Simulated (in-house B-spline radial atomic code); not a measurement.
# Fl²⁺: excited configurations

Aim: the energies of several excited configurations of Fl²⁺ above a reference configuration, each from its own self-consistent run.

The numbers are computed with in-house B-spline radial atomic code version 1 (Dirac-Hartree-Fock, average of configuration, Fermi nucleus, basis-set limit), except any that are marked as measured or tabulated.

## (1) The atom as given

```
element       : flerovium (Z = 114)
charge        : +2
electrons     : 112
configuration : [Rn] 5f14 6d10 7s2
Hamiltonian   : Dirac-Coulomb
nucleus       : Fermi, rms radius 6.104 fm
```

Outer shells as boxes (Hund's rule):

[Rn] 5f14 6d10 7s2
```
[Rn] core
5f [↑↓][↑↓][↑↓][↑↓][↑↓][↑↓][↑↓]
6d [↑↓][↑↓][↑↓][↑↓][↑↓]
7s [↑↓]
```

The configuration is taken from the isoelectronic series, and need not be the lowest at this charge.

Settings of the run:

```ini
Z = 114
electrons = 112.0
configuration = [Rn] 5f14 6d10 7s2
hamiltonian = dirac
method = hf
spin_polarised = False
nucleus = fermi
rms_radius = 6.103572572549927
mass_number = 290
atomic_mass = 290.191875
speed_of_light = 137.035999084
```

From the earlier run of the reference: total energy -49715.161578 hartree. Levels, eight at most:

| orbital | occupation | energy (eV) | <r> (bohr) |
| --- | --- | --- | --- |
| 6s1/2 | 2 | -198.85 | 0.8955 |
| 6p1/2 | 2 | -153.27 | 0.9517 |
| 5f5/2 | 6 | -134.25 | 0.6667 |
| 5f7/2 | 8 | -126.61 | 0.6820 |
| 6p3/2 | 4 | -98.039 | 1.175 |
| 6d3/2 | 4 | -41.898 | 1.458 |
| 6d5/2 | 6 | -37.531 | 1.559 |
| 7s1/2 | 2 | -34.257 | 2.108 |

## (2) Run with [Rn] 5f14 6d9 6f1 7s2

Changes to the settings of step 1:

```diff
@@ -2,3 +2,3 @@
 electrons = 112.0
-configuration = [Rn] 5f14 6d10 7s2
+configuration = [Rn] 5f14 6d9 6f1 7s2
 hamiltonian = dirac
```

Results of the run (chosen fields of its result record, rounded):

```text
{
  "status": "converged",
  "iterations": 11,
  "energy [hartree]": {"total": -49714.0688154, "kinetic": 72378.8046221, "nuclear": -138902.131178, "coulomb": 17507.1444478, "exact_exchange": -697.886707097},
  "breit [hartree]": {"gaunt": 95.26593, "retardation": -9.568986, "frequency_dependence": -2.75697},
  "qed [hartree]": {"uehling": -35.48458, "wichmann_kroll": 2.262156},
  "recoil [hartree]": 0.0440193,
  "orbitals [hartree, bohr; first row names the columns]": [
    ["name", "occ", "eps", "<r>"],
    ["1s1/2", 2.0, -7425.2474, 0.0094847],
    ["2s1/2", 2.0, -1531.6296, 0.038857],
    ["2p1/2", 2.0, -1492.578, 0.029977],
    ["2p3/2", 4.0, -1050.8659, 0.043711],
    ["3s1/2", 2.0, -416.95564, 0.10333],
    ["3p1/2", 2.0, -397.78514, 0.095355],
    ["3p3/2", 4.0, -289.95428, 0.11975],
    ["3d3/2", 4.0, -260.00127, 0.10209],
    ["3d5/2", 6.0, -242.11028, 0.10865],
    ["4s1/2", 2.0, -122.99041, 0.22194],
    ["4p1/2", 2.0, -113.50031, 0.21728],
    ["4p3/2", 4.0, -82.333377, 0.26078],
    ["4d3/2", 4.0, -67.558731, 0.25213],
    ["4d5/2", 6.0, -62.60299, 0.26366],
    ["5s1/2", 2.0, -34.038389, 0.44039],
    ["5p1/2", 2.0, -29.683345, 0.44702],
    ["5p3/2", 4.0, -20.726685, 0.53045],
    ["4f5/2", 6.0, -43.2661, 0.24285],
    ["4f7/2", 8.0, -41.81739, 0.24819],
    ["5d3/2", 4.0, -14.299922, 0.55959],
    ["5d5/2", 6.0, -13.019074, 0.58431],
    ["6s1/2", 2.0, -7.6176764, 0.89355],
    ["6p1/2", 2.0, -5.9311065, 0.94849],
    ["6p3/2", 4.0, -3.8834885, 1.1667],
    ["5f5/2", 6.0, -5.2495907, 0.66593],
    ["5f7/2", 8.0, -4.969265, 0.68117],
    ["6d3/2", 3.6, -1.810822, 1.4266],
    ["6d5/2", 5.4, -1.6448241, 1.5168],
    ["6f5/2", 0.42857, -0.2993462, 5.1973],
    ["6f7/2", 0.57143, -0.30031234, 5.1669],
    ["7s1/2", 2.0, -1.4599853, 2.0341]
  ],
  "sum_r [bohr^k]": {"-1": 1219.516, "1": 60.23409, "2": 88.09271},
  "energy_minus_base [hartree]": 1.09276293
}
```

Wall time 2.4 s (1 thread, shared host).

energy_minus_base is the energy less that of the reference run.

## (3) Configuration [Rn] 5f14 6d9 7s2 8d1

Changes to the settings of step 2:

```diff
@@ -2,3 +2,3 @@
 electrons = 112.0
-configuration = [Rn] 5f14 6d9 6f1 7s2
+configuration = [Rn] 5f14 6d9 7s2 8d1
 hamiltonian = dirac
```

Results of the run:

```text
{
  "status": "converged",
  "iterations": 10,
  "energy [hartree]": {"total": -49714.0059704, "kinetic": 72378.7536746, "nuclear": -138893.214369, "coulomb": 17498.3404877, "exact_exchange": -697.885763761},
  "breit [hartree]": {"gaunt": 95.2661, "retardation": -9.569014, "frequency_dependence": -2.75697},
  "qed [hartree]": {"uehling": -35.48458, "wichmann_kroll": 2.262156},
  "recoil [hartree]": 0.04401942,
  "orbitals [hartree, bohr; first row names the columns]": [
    ["name", "occ", "eps", "<r>"],
    ["1s1/2", 2.0, -7425.3257, 0.0094847],
    ["2s1/2", 2.0, -1531.7081, 0.038857],
    ["2p1/2", 2.0, -1492.6563, 0.029977],
    ["2p3/2", 4.0, -1050.9444, 0.043711],
    ["3s1/2", 2.0, -417.0345, 0.10333],
    ["3p1/2", 2.0, -397.86395, 0.095355],
    ["3p3/2", 4.0, -290.03318, 0.11975],
    ["3d3/2", 4.0, -260.08011, 0.10209],
    ["3d5/2", 6.0, -242.18915, 0.10865],
    ["4s1/2", 2.0, -123.06947, 0.22194],
    ["4p1/2", 2.0, -113.57937, 0.21728],
    ["4p3/2", 4.0, -82.41245, 0.26078],
    ["4d3/2", 4.0, -67.63782, 0.25213],
    ["4d5/2", 6.0, -62.682096, 0.26366],
    ["5s1/2", 2.0, -34.117678, 0.44039],
    ["5p1/2", 2.0, -29.762623, 0.44702],
    ["5p3/2", 4.0, -20.805991, 0.53045],
    ["4f5/2", 6.0, -43.345146, 0.24285],
    ["4f7/2", 8.0, -41.896437, 0.24819],
    ["5d3/2", 4.0, -14.379248, 0.5596],
    ["5d5/2", 6.0, -13.098433, 0.58432],
    ["6s1/2", 2.0, -7.6978854, 0.89361],
    ["6p1/2", 2.0, -6.0115333, 0.94856],
    ["6p3/2", 4.0, -3.9645295, 1.1667],
    ["5f5/2", 6.0, -5.3289756, 0.66598],
    ["5f7/2", 8.0, -5.0486662, 0.68122],
    ["6d3/2", 3.6, -1.8914679, 1.4255],
    ["6d5/2", 5.4, -1.7253785, 1.515],
    ["7s1/2", 2.0, -1.5397342, 2.0301],
    ["8d3/2", 0.4, -0.23995818, 8.5603],
    ["8d5/2", 0.6, -0.23478475, 8.7774]
  ],
  "sum_r [bohr^k]": {"-1": 1219.438, "1": 63.72377, "2": 141.7506},
  "energy_minus_base [hartree]": 1.15560793
}
```

Run time: 2.3 s. Hardware: 1 thread, shared host.

## (4) Configuration [Xe] 4f14 5d9 5f14 6s2 6p6 6d10 7s2 10g1

Changes to the settings of step 3:

```diff
@@ -2,3 +2,3 @@
 electrons = 112.0
-configuration = [Rn] 5f14 6d9 7s2 8d1
+configuration = [Xe] 4f14 5d9 5f14 6s2 6p6 6d10 7s2 10g1
 hamiltonian = dirac
```

Results of the run:

```text
{
  "status": "converged",
  "iterations": 10,
  "energy [hartree]": {"total": -49702.3031458, "kinetic": 72368.1835623, "nuclear": -138814.564183, "coulomb": 17439.9329444, "exact_exchange": -695.855469597},
  "breit [hartree]": {"gaunt": 95.24814, "retardation": -9.566106, "frequency_dependence": -2.757294},
  "qed [hartree]": {"uehling": -35.48661, "wichmann_kroll": 2.262283},
  "recoil [hartree]": 0.04403903,
  "orbitals [hartree, bohr; first row names the columns]": [
    ["name", "occ", "eps", "<r>"],
    ["1s1/2", 2.0, -7426.0326, 0.0094847],
    ["2s1/2", 2.0, -1532.4148, 0.038857],
    ["2p1/2", 2.0, -1493.3652, 0.029976],
    ["2p3/2", 4.0, -1051.6466, 0.04371],
    ["3s1/2", 2.0, -417.69649, 0.10333],
    ["3p1/2", 2.0, -398.52981, 0.09535],
    ["3p3/2", 4.0, -290.6883, 0.11974],
    ["3d3/2", 4.0, -260.74175, 0.10208],
    ["3d5/2", 6.0, -242.84771, 0.10864],
    ["4s1/2", 2.0, -123.69216, 0.22191],
    ["4p1/2", 2.0, -114.20069, 0.21726],
    ["4p3/2", 4.0, -83.026512, 0.26072],
    ["4d3/2", 4.0, -68.247218, 0.2523],
    ["4d5/2", 6.0, -63.289114, 0.26386],
    ["5s1/2", 2.0, -34.642938, 0.43959],
    ["5p1/2", 2.0, -30.266041, 0.44602],
    ["5p3/2", 4.0, -21.253951, 0.5288],
    ["4f5/2", 6.0, -43.963187, 0.24272],
    ["4f7/2", 8.0, -42.513653, 0.24806],
    ["5d3/2", 3.6, -14.863256, 0.55937],
    ["5d5/2", 5.4, -13.571641, 0.58387],
    ["5f5/2", 6.0, -5.7347128, 0.65866],
    ["5f7/2", 8.0, -5.4471877, 0.67315],
    ["6s1/2", 2.0, -8.0185588, 0.8869],
    ["6p1/2", 2.0, -6.319757, 0.94019],
    ["6p3/2", 4.0, -4.217749, 1.1523],
    ["6d3/2", 4.0, -2.0769367, 1.394],
    ["6d5/2", 6.0, -1.8973832, 1.4815],
    ["7s1/2", 2.0, -1.6762954, 1.9999],
    ["10g7/2", 0.44444, -0.04507943, 46.558],
    ["10g9/2", 0.55556, -0.045084138, 46.551]
  ],
  "sum_r [bohr^k]": {"-1": 1218.748, "1": 101.8943, "2": 2496.916},
  "energy_minus_base [hartree]": 12.8584325
}
```

Run time: 7.9 s. Hardware: 1 thread, shared host.

## (5) Run with [Xe] 4f14 5d10 5f14 6s2 6p5 6d10 7s2 8p1

Changes to the settings of step 4:

```diff
@@ -2,3 +2,3 @@
 electrons = 112.0
-configuration = [Xe] 4f14 5d9 5f14 6s2 6p6 6d10 7s2 10g1
+configuration = [Xe] 4f14 5d10 5f14 6s2 6p5 6d10 7s2 8p1
 hamiltonian = dirac
```

Results of the run:

```text
{
  "status": "converged",
  "iterations": 10,
  "energy [hartree]": {"total": -49711.3469407, "kinetic": 72373.2375152, "nuclear": -138878.066341, "coulomb": 17490.7964866, "exact_exchange": -697.314601448},
  "breit [hartree]": {"gaunt": 95.25121, "retardation": -9.567207, "frequency_dependence": -2.756093},
  "qed [hartree]": {"uehling": -35.48358, "wichmann_kroll": 2.262069},
  "recoil [hartree]": 0.04403424,
  "orbitals [hartree, bohr; first row names the columns]": [
    ["name", "occ", "eps", "<r>"],
    ["1s1/2", 2.0, -7425.4446, 0.0094847],
    ["2s1/2", 2.0, -1531.7996, 0.038857],
    ["2p1/2", 2.0, -1492.751, 0.029977],
    ["2p3/2", 4.0, -1051.0328, 0.043711],
    ["3s1/2", 2.0, -417.11504, 0.10333],
    ["3p1/2", 2.0, -397.94346, 0.095355],
    ["3p3/2", 4.0, -290.11286, 0.11975],
    ["3d3/2", 4.0, -260.16176, 0.10209],
    ["3d5/2", 6.0, -242.27059, 0.10865],
    ["4s1/2", 2.0, -123.14765, 0.22194],
    ["4p1/2", 2.0, -113.65643, 0.21729],
    ["4p3/2", 4.0, -82.489446, 0.26079],
    ["4d3/2", 4.0, -67.718143, 0.25212],
    ["4d5/2", 6.0, -62.762484, 0.26365],
    ["5s1/2", 2.0, -34.190213, 0.4404],
    ["5p1/2", 2.0, -29.834061, 0.44729],
    ["5p3/2", 4.0, -20.875855, 0.53089],
    ["4f5/2", 6.0, -43.425157, 0.24284],
    ["4f7/2", 8.0, -41.976613, 0.24818],
    ["5d3/2", 4.0, -14.450974, 0.55858],
    ["5d5/2", 6.0, -13.171518, 0.58327],
    ["5f5/2", 6.0, -5.3929854, 0.66446],
    ["5f7/2", 8.0, -5.1138713, 0.6795],
    ["6s1/2", 2.0, -7.6878076, 0.89096],
    ["6p1/2", 1.6667, -6.0463755, 0.94642],
    ["6p3/2", 3.3333, -4.0003675, 1.1613],
    ["6d3/2", 4.0, -1.8752679, 1.4173],
    ["6d5/2", 6.0, -1.6985964, 1.5069],
    ["7s1/2", 2.0, -1.5141163, 2.0162],
    ["8p1/2", 0.33333, -0.40159834, 5.5155],
    ["8p3/2", 0.66667, -0.3470791, 6.3694]
  ],
  "sum_r [bohr^k]": {"-1": 1219.305, "1": 61.33635, "2": 99.0127},
  "energy_minus_base [hartree]": 3.81463756
}
```

It took 2.2 s on 1 thread, shared host.

## (6) Run with [Rn] 5f14 6d9 7s2 9f1

Changes to the settings of step 5:

```diff
@@ -2,3 +2,3 @@
 electrons = 112.0
-configuration = [Xe] 4f14 5d10 5f14 6s2 6p5 6d10 7s2 8p1
+configuration = [Rn] 5f14 6d9 7s2 9f1
 hamiltonian = dirac
```

Results of the run:

```text
{
  "status": "converged",
  "iterations": 10,
  "energy [hartree]": {"total": -49713.866897, "kinetic": 72378.6250905, "nuclear": -138885.062561, "coulomb": 17490.4521359, "exact_exchange": -697.881562031},
  "breit [hartree]": {"gaunt": 95.26604, "retardation": -9.569001, "frequency_dependence": -2.756969},
  "qed [hartree]": {"uehling": -35.4846, "wichmann_kroll": 2.262157},
  "recoil [hartree]": 0.04401912,
  "orbitals [hartree, bohr; first row names the columns]": [
    ["name", "occ", "eps", "<r>"],
    ["1s1/2", 2.0, -7425.3973, 0.0094847],
    ["2s1/2", 2.0, -1531.7797, 0.038857],
    ["2p1/2", 2.0, -1492.728, 0.029977],
    ["2p3/2", 4.0, -1051.016, 0.043711],
    ["3s1/2", 2.0, -417.10594, 0.10333],
    ["3p1/2", 2.0, -397.9354, 0.095355],
    ["3p3/2", 4.0, -290.10459, 0.11975],
    ["3d3/2", 4.0, -260.15154, 0.10209],
    ["3d5/2", 6.0, -242.26057, 0.10865],
    ["4s1/2", 2.0, -123.14078, 0.22194],
    ["4p1/2", 2.0, -113.65066, 0.21728],
    ["4p3/2", 4.0, -82.483732, 0.26078],
    ["4d3/2", 4.0, -67.709083, 0.25213],
    ["4d5/2", 6.0, -62.753353, 0.26366],
    ["5s1/2", 2.0, -34.188825, 0.44039],
    ["5p1/2", 2.0, -29.833741, 0.44702],
    ["5p3/2", 4.0, -20.877089, 0.53045],
    ["4f5/2", 6.0, -43.416438, 0.24285],
    ["4f7/2", 8.0, -41.967727, 0.24819],
    ["5d3/2", 4.0, -14.450308, 0.55959],
    ["5d5/2", 6.0, -13.16948, 0.58432],
    ["6s1/2", 2.0, -7.7684908, 0.89356],
    ["6p1/2", 2.0, -6.0819166, 0.94851],
    ["6p3/2", 4.0, -4.0345551, 1.1666],
    ["5f5/2", 6.0, -5.3999808, 0.66595],
    ["5f7/2", 8.0, -5.1196623, 0.68119],
    ["6d3/2", 3.6, -1.9612582, 1.4254],
    ["6d5/2", 5.4, -1.7950746, 1.5148],
    ["7s1/2", 2.0, -1.6087376, 2.0283],
    ["9f5/2", 0.42857, -0.097693098, 20.834],
    ["9f7/2", 0.57143, -0.097807698, 20.82]
  ],
  "sum_r [bohr^k]": {"-1": 1219.366, "1": 75.85389, "2": 551.5763},
  "energy_minus_base [hartree]": 1.29468134
}
```

Wall time 4.4 s (1 thread, shared host).

Radial density 4πr²n(r) and radial functions P(r) = rR(r):

| r (bohr) | 4πr²n | 6d5/2 | 9f7/2 |
| --- | --- | --- | --- |
| 0.00209 | 151.6 | 0.0001 | 0.0000 |
| 0.00362 | 199.7 | 0.0007 | 0.0000 |
| 0.00628 | 209.6 | 0.0029 | 0.0000 |
| 0.0109 | 179.2 | 0.0119 | 0.0000 |
| 0.0189 | 195.7 | 0.0433 | 0.0002 |
| 0.0328 | 229.5 | 0.1255 | 0.0012 |
| 0.0568 | 195.1 | 0.2360 | 0.0057 |
| 0.0986 | 228.3 | 0.1319 | 0.0183 |
| 0.171 | 173.5 | -0.2868 | 0.0285 |
| 0.296 | 114.9 | -0.0157 | -0.0027 |
| 0.514 | 77.73 | 0.4636 | -0.0451 |
| 0.891 | 31.68 | -0.5393 | 0.0042 |
| 1.55 | 11.08 | -0.8809 | 0.0986 |
| 2.68 | 1.311 | -0.2864 | 0.1536 |
| 4.65 | 0.009753 | -0.0181 | 0.0181 |
| 8.06 | 0.02034 | -0.0001 | -0.1422 |
| 14.0 | 0.03521 | 0.0000 | 0.1874 |
| 24.2 | 0.08032 | 0.0000 | -0.2834 |
| 42.0 | 0.0001615 | 0.0000 | -0.0126 |
| 72.9 | 9.291e-13 | 0.0000 | 0.0000 |

Clear maxima of the radial density (full grid of the record): 0.0048, 0.033, 0.099, 0.23, 8.1, 14, 24 bohr.

X-ray form factor of the spherical density:

| sinθ/λ (1/Å) | f (electrons) |
| --- | --- |
| 0 | 112.000 |
| 0.1 | 107.076 |
| 0.2 | 97.719 |
| 0.3 | 87.320 |
| 0.4 | 78.093 |
| 0.6 | 63.822 |
| 0.8 | 53.423 |
| 1 | 45.684 |
| 1.4 | 35.435 |
| 1.8 | 28.621 |
| 2.5 | 19.925 |
| 4 | 12.267 |
| 6 | 7.768 |

## (7) [Rn] 5f14 6d10 7s1 7f1

Changes to the settings of step 6:

```diff
@@ -2,3 +2,3 @@
 electrons = 112.0
-configuration = [Rn] 5f14 6d9 7s2 9f1
+configuration = [Rn] 5f14 6d10 7s1 7f1
 hamiltonian = dirac
```

Results of the run:

```text
{
  "status": "converged",
  "iterations": 10,
  "energy [hartree]": {"total": -49714.1132098, "kinetic": 72376.7757988, "nuclear": -138902.420869, "coulomb": 17509.7102631, "exact_exchange": -698.178402678},
  "breit [hartree]": {"gaunt": 95.26333, "retardation": -9.568808, "frequency_dependence": -2.757102},
  "qed [hartree]": {"uehling": -35.48161, "wichmann_kroll": 2.261985},
  "recoil [hartree]": 0.04401903,
  "orbitals [hartree, bohr; first row names the columns]": [
    ["name", "occ", "eps", "<r>"],
    ["1s1/2", 2.0, -7425.224, 0.0094847],
    ["2s1/2", 2.0, -1531.5971, 0.038857],
    ["2p1/2", 2.0, -1492.5482, 0.029977],
    ["2p3/2", 4.0, -1050.8345, 0.043711],
    ["3s1/2", 2.0, -416.92441, 0.10333],
    ["3p1/2", 2.0, -397.75517, 0.095355],
    ["3p3/2", 4.0, -289.92496, 0.11975],
    ["3d3/2", 4.0, -259.97185, 0.10209],
    ["3d5/2", 6.0, -242.08096, 0.10865],
    ["4s1/2", 2.0, -122.96094, 0.22194],
    ["4p1/2", 2.0, -113.47295, 0.21729],
    ["4p3/2", 4.0, -82.305783, 0.26078],
    ["4d3/2", 4.0, -67.532483, 0.25213],
    ["4d5/2", 6.0, -62.576594, 0.26366],
    ["5s1/2", 2.0, -34.010149, 0.44045],
    ["5p1/2", 2.0, -29.659027, 0.44701],
    ["5p3/2", 4.0, -20.70095, 0.53039],
    ["4f5/2", 6.0, -43.239102, 0.24285],
    ["4f7/2", 8.0, -41.790371, 0.24819],
    ["5d3/2", 4.0, -14.276346, 0.55918],
    ["5d5/2", 6.0, -12.994995, 0.58386],
    ["6s1/2", 2.0, -7.5930549, 0.89693],
    ["6p1/2", 2.0, -5.9247116, 0.95104],
    ["6p3/2", 4.0, -3.8900862, 1.1693],
    ["5f5/2", 6.0, -5.2263769, 0.66666],
    ["5f7/2", 8.0, -4.9458118, 0.68195],
    ["6d3/2", 4.0, -1.817313, 1.4385],
    ["6d5/2", 6.0, -1.6523618, 1.5323],
    ["7s1/2", 1.0, -1.5212074, 2.0487],
    ["7f5/2", 0.42857, -0.19153862, 9.4801],
    ["7f7/2", 0.57143, -0.19214464, 9.4481]
  ],
  "sum_r [bohr^k]": {"-1": 1219.518, "1": 64.14609, "2": 159.68},
  "energy_minus_base [hartree]": 1.04836853
}
```

It took 2.2 s on 1 thread, shared host.

## (8) Energies above the reference

| net move | configuration | energy above the reference (eV) | largest <r> (bohr) |
| --- | --- | --- | --- |
| 7s → 7f | [Rn] 5f14 6d10 7s1 7f1 | 28.528 | 9.48 |
| 6d → 6f | [Rn] 5f14 6d9 6f1 7s2 | 29.736 | 5.20 |
| 6d → 8d | [Rn] 5f14 6d9 7s2 8d1 | 31.446 | 8.78 |
| 6d → 9f | [Rn] 5f14 6d9 7s2 9f1 | 35.230 | 20.8 |
| 6p → 8p | [Xe] 4f14 5d10 5f14 6s2 6p5 6d10 7s2 8p1 | 103.80 | 6.37 |
| 5d → 10g | [Xe] 4f14 5d9 5f14 6s2 6p6 6d10 7s2 10g1 | 349.90 | 46.6 |

Quantum defects of the promoted electron, δ = n − ζ/√(−2ε) with ζ = 3 and ε its orbital energy in hartree:

| promotion | δ |
| --- | --- |
| 6d → 8d | 3.641 |
| 6d → 9f | 2.215 |
| 6p → 8p | 4.490 |
| 5d → 10g | 0.009 |

**Reading.** At the bottom stands 7s → 7f (28.528 eV), at the top 5d → 10g (349.90 eV). Koopmans' estimate of the ionisation threshold is 34.257 eV; 3 configurations exceed it by over 2 % and could autoionise. Of those tabulated, the defect is largest for 8p (4.49) and least for 10g (0.01): low angular momentum penetrates the core, high angular momentum stays outside it. Two partly filled shells share a symmetry and can mix in the average, which may lower the energy, for: 6d → 8d; 6p → 8p. These are averages over configurations, without correlation, not spectroscopic levels.
